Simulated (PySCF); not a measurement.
# C5H10FN: runs on many settings

Aim: see how C5H10FN (`C[C@@H]1[C@H](N)C[C@H]1F`) answers to the choice of functional, basis, grid and SCF options, and what happens with inputs that are wrong on purpose.

Computed with PySCF 2.14.0, with density-fitted response routines of our own, on a single molecule, in the gas phase or a continuum. Atoms are numbered from 0 throughout.

1 further run of the same task is left out (for a known fault of the program).

## Step 1: The molecule as given

17 atoms, charge 0, multiplicity 1; geometry from: GFN2-xTB.

Bonds of the start (Å): C0–C1 1.52, C1–C2 1.55, C2–N3 1.44, C2–C4 1.55, C4–C5 1.53, C5–F6 1.37, C5–C1 1.54, C0–H7 1.09, C0–H8 1.09, C0–H9 1.09, C1–H10 1.09, C2–H11 1.09, N3–H12 1.01, N3–H13 1.01, C4–H14 1.09, C4–H15 1.09, C5–H16 1.09.

## Step 2: NMR shieldings: PBE0/pcSseg-1

What the job is given:

```
{"job": {"kind": "nmr", "xc": "PBE0", "basis": "pcSseg-1"}, "charge": 0, "multiplicity": 1}
C     -1.081133    -1.551991     0.459357
C     -0.718060    -0.206551    -0.138287
C      0.778469     0.107803    -0.410888
N      1.697496    -0.792939     0.236603
C      0.571900     1.503314     0.242027
C     -0.784983     1.030312     0.770834
F     -1.833485     1.883522     0.520018
H     -0.568469    -1.716498     1.403190
H     -2.153580    -1.604353     0.632964
H     -0.793995    -2.345343    -0.225371
H     -1.311644    -0.029522    -1.036709
H      1.043813     0.138080    -1.469867
H      2.655064    -0.509136     0.064489
H      1.547477    -0.804632     1.239007
H      1.303107     1.794400     0.994222
H      0.458989     2.304110    -0.484435
H     -0.817963     0.811455     1.842398
```

Method: GIAO PBE0/pcSseg-1 NMR shielding, non-relativistic, gas phase.

Command:

```bash
> OMP_NUM_THREADS=1 python probes_run.py task.json out
```

The driver reads the jobs from task.json and runs them one after another.

The program printed:

```text
coarse grid: 13784 points
cycle   1  E = -350.5646463598  dE =  8.389e-01  |g| = 5.882e-01  |ddm| = 3.584e+00
cycle   2  E = -350.5380476073  dE =  2.660e-02  |g| = 7.410e-01  |ddm| = 1.034e+00
cycle   3  E = -350.6339890906  dE = -9.594e-02  |g| = 6.755e-02  |ddm| = 5.552e-01
cycle   4  E = -350.6346668841  dE = -6.778e-04  |g| = 3.307e-02  |ddm| = 7.027e-02
cycle   5  E = -350.6348966317  dE = -2.297e-04  |g| = 5.272e-03  |ddm| = 3.082e-02
cycle   6  E = -350.6349017697  dE = -5.138e-06  |g| = 2.028e-03  |ddm| = 6.660e-03
final grid: 132360 points
cycle   7  E = -350.6823952841  dE = -4.968e-05  |g| = 1.062e-02  |ddm| = 3.702e-02
cycle   8  E = -350.6823770316  dE =  1.825e-05  |g| = 1.436e-02  |ddm| = 2.204e-02
cycle   9  E = -350.6824214054  dE = -4.437e-05  |g| = 1.201e-03  |ddm| = 1.247e-02
cycle  10  E = -350.6824216345  dE = -2.291e-07  |g| = 2.709e-04  |ddm| = 1.002e-03
cycle  11  E = -350.6824216450  dE = -1.053e-08  |g| = 6.959e-05  |ddm| = 2.275e-04
cycle  12  E = -350.6824216460  dE = -9.281e-10  |g| = 2.500e-05  |ddm| = 8.317e-05
converged SCF energy = -350.6824216460

GIAO shielding tensors (ppm)
atom      isotropic    diamagn.    paramagn.     s11        s22        s33       span
  0 C      172.714     244.469     -71.755    160.629    172.350    185.163     24.534
  1 C      141.748     249.200    -107.452    124.143    136.828    164.275     40.132
  2 C      141.664     245.448    -103.783    119.135    144.616    161.243     42.108
  3 N      217.800     314.907     -97.107    196.513    222.821    234.066     37.553
  4 C      142.373     252.412    -110.040    118.076    136.225    172.818     54.742
  5 C       91.315     246.330    -155.015     57.656     76.597    139.692     82.036
  6 F      365.043     470.744    -105.701    339.665    374.080    381.385     41.720
  7 H       30.843      30.283       0.560     26.715     30.314     35.499      8.784
  8 H       30.422      28.399       2.023     26.044     28.126     37.095     11.050
  9 H       30.447      28.721       1.726     25.871     27.716     37.754     11.883
 10 H       28.933      31.741      -2.808     25.933     28.954     31.912      5.979
 11 H       28.398      31.366      -2.968     23.639     28.169     33.386      9.747
 12 H       30.728      30.740      -0.012     23.759     27.772     40.653     16.893
 13 H       31.515      32.852      -1.337     24.792     31.032     38.721     13.928
 14 H       29.940      31.060      -1.121     26.974     27.934     34.912      7.938
 15 H       29.154      30.759      -1.604     26.464     27.508     33.490      7.026
 16 H       26.955      31.080      -4.125     23.569     27.613     29.683      6.115
```

Wall time 18 s (1 thread of Arm Neoverse V2, shared host); peak memory 0.76 GiB.

Shifts follow as δ = σ(reference) − σ, with reference shieldings (ppm) from runs at the same level and on the same kind of geometry: ¹H TMS 31.72, ¹³C TMS 186.9, ¹⁹F CFCl3 170.9, ¹⁵N NH3 267.7. The references are single molecules in the gas phase, so shifts against H2O, NH3, PH3, H3PO4 or CFCl3 are not on the usual liquid scales and can be off by tens of ppm. Atoms listed in one row are averaged.

```
     atoms                        environment  σ (ppm)  δ (ppm)  δ scaled to CDCl3
        C5                 sp3 CH bonded to F     91.3     95.6               91.4
        C2                 sp3 CH bonded to N    141.7     45.3               42.3
        C1                   sp3 CH in a ring    141.7     45.2               42.2
        C4                  sp3 CH2 in a ring    142.4     44.6               41.6
        C0                      methyl carbon    172.7     14.2               12.0
       H16  hydrogen on an sp3 CH bonded to F    26.95     4.76               4.59
       H11  hydrogen on an sp3 CH bonded to N    28.40     3.32               3.23
       H10    hydrogen on an sp3 CH in a ring    28.93     2.78               2.73
       H15   hydrogen on an sp3 CH2 in a ring    29.15     2.56               2.52
       H14   hydrogen on an sp3 CH2 in a ring    29.94     1.78               1.78
H7, H8, H9        hydrogen on a methyl carbon    30.57     1.15               1.19
  H12, H13      hydrogen on an amine nitrogen    31.12     0.60                  –
        N3                     amine nitrogen    217.8     49.9                  –
        F6          fluorine on an sp3 carbon    365.0   -194.1                  –
```

The scaled column applies a straight-line fit of computed shieldings to shifts measured in CDCl3, and one for carbons that bear F (root-mean-square error 0.16 ppm for H, 1.9 ppm for C).

Charges from the same density, by scheme (e):

```
atoms  Mulliken    IAO  Hirshfeld  ESP fit
   C0     -0.17  -0.42      -0.12    -0.53
   C1     -0.31  -0.14      -0.03     0.07
   C2     -0.12  -0.01       0.02     0.28
   N3     -0.40  -0.57      -0.23    -0.96
   C4     -0.13  -0.32      -0.10    -0.44
   C5      0.23   0.18       0.06     0.32
   F6     -0.34  -0.33      -0.13    -0.30
```

Mayer bond orders: C0–C1 1.05, C1–C2 0.96, C2–N3 1.05, C2–C4 1.01, C4–C5 1.04, C5–F6 0.87, C5–C1 0.98.

Ring of atoms C1, C2, C4, C5: NICS(0) -1.3, NICS(1) -1.4, NICS(1)zz 2.8 ppm (means of both faces).

## Step 3: Ultraviolet spectrum: PBE0/def2-SVPD

The job, as its differences from that of step 2:

```diff
@@ -1,2 +1,2 @@
-{"job": {"kind": "nmr", "xc": "PBE0", "basis": "pcSseg-1"}, "charge": 0, "multiplicity": 1}
+{"job": {"kind": "uv", "xc": "PBE0", "basis": "def2-SVPD", "nstates": 6, "ntriplets": 2}, "charge": 0, "multiplicity": 1}
 C     -1.081133    -1.551991     0.459357
```

Method: TDDFT PBE0/def2-SVPD, vertical, gas phase, core orbitals frozen in the response.

The program printed:

```text
coarse grid: 13784 points
cycle   1  E = -350.3802162370  dE =  7.698e-01  |g| = 5.480e-01  |ddm| = 6.785e+00
cycle   2  E = -350.3496484183  dE =  3.057e-02  |g| = 7.076e-01  |ddm| = 3.219e+00
cycle   3  E = -350.4448221656  dE = -9.517e-02  |g| = 6.765e-02  |ddm| = 1.766e+00
cycle   4  E = -350.4455340749  dE = -7.119e-04  |g| = 3.140e-02  |ddm| = 1.363e-01
cycle   5  E = -350.4457488545  dE = -2.148e-04  |g| = 5.491e-03  |ddm| = 7.733e-02
cycle   6  E = -350.4457547068  dE = -5.852e-06  |g| = 2.146e-03  |ddm| = 1.984e-02
final grid: 132360 points
cycle   7  E = -350.4927641997  dE = -5.703e-05  |g| = 1.065e-02  |ddm| = 2.309e-01
cycle   8  E = -350.4927428600  dE =  2.134e-05  |g| = 1.474e-02  |ddm| = 6.887e-02
cycle   9  E = -350.4927907239  dE = -4.786e-05  |g| = 1.178e-03  |ddm| = 3.847e-02
cycle  10  E = -350.4927909755  dE = -2.516e-07  |g| = 2.853e-04  |ddm| = 2.070e-03
cycle  11  E = -350.4927909892  dE = -1.370e-08  |g| = 7.711e-05  |ddm| = 8.453e-04
cycle  12  E = -350.4927909904  dE = -1.161e-09  |g| = 2.785e-05  |ddm| = 2.599e-04
cycle  13  E = -350.4927909905  dE = -1.694e-10  |g| = 5.989e-06  |ddm| = 9.786e-05
converged SCF energy = -350.4927909905

Static polarisability (au): isotropic 66.850, principal 59.971 69.440 71.139

Singlet excitations
state   eV       nm        f      main configurations
  1   6.1281    202.3   0.01948   H->L 0.96
  2   6.7328    184.1   0.00565   H->L+1 0.96
  3   7.1834    172.6   0.01084   H->L+2 0.91
  4   7.3931    167.7   0.00414   H->L+3 0.89
  5   7.7576    159.8   0.00117   H->L+4 0.81
  6   7.9135    156.7   0.00943   H-1->L 0.85

Triplet excitations (Tamm-Dancoff, eV): 5.8672 6.6164
```

It took 35 s on 1 thread of Arm Neoverse V2, shared host; peak memory 0.9 GiB.

Frontier orbitals and where they lie:

```
orbital     eV                        atoms
 HOMO−3  -9.59    C1 16 %, C2 14 %, C0 14 %
 HOMO−2  -8.56    C4 19 %, C5 17 %, F6 15 %
 HOMO−1  -8.49    C1 20 %, C5 18 %, F6 17 %
   HOMO  -6.91    N3 56 %, C4 12 %, C2 11 %
   LUMO   0.58  H12 11 %, H13 11 %, C2 11 %
 LUMO+1   0.98  H16 16 %, C5 13 %, H11 11 %
 LUMO+2   1.33   C0 16 %, C4 13 %, H14 12 %
```

With each of the 6 states as a Gaussian band of 0.4 eV half-width at 1/e, the curve within the window shown has maxima at 202 nm (ε 810), 172 nm (ε 650) L/(mol cm). Beyond the last state computed it falls off for lack of states. The curve at chosen wavelengths:

| nm | ε (L/mol/cm) |
| --- | --- |
| 151 | 234 |
| 154 | 380 |
| 157 | 475 |
| 160 | 505 |
| 163 | 524 |
| 166 | 571 |
| 169 | 630 |
| 171 | 651 |
| 174 | 638 |
| 177 | 580 |
| 180 | 509 |
| 183 | 455 |
| 186 | 440 |
| 189 | 476 |
| 192 | 558 |
| 195 | 666 |
| 198 | 764 |
| 201 | 812 |
| 204 | 793 |
| 206 | 743 |
| 209 | 627 |
| 212 | 488 |
| 215 | 351 |
| 218 | 236 |
| 221 | 149 |
| 224 | 88 |

Further results of this job:

```
           property  computed
  dipole moment (D)      1.79
polarisability (Å³)      9.91
 HOMO–LUMO gap (eV)      7.48
      −ε(HOMO) (eV)      6.91
```

(Continued in part 2 of 3.)
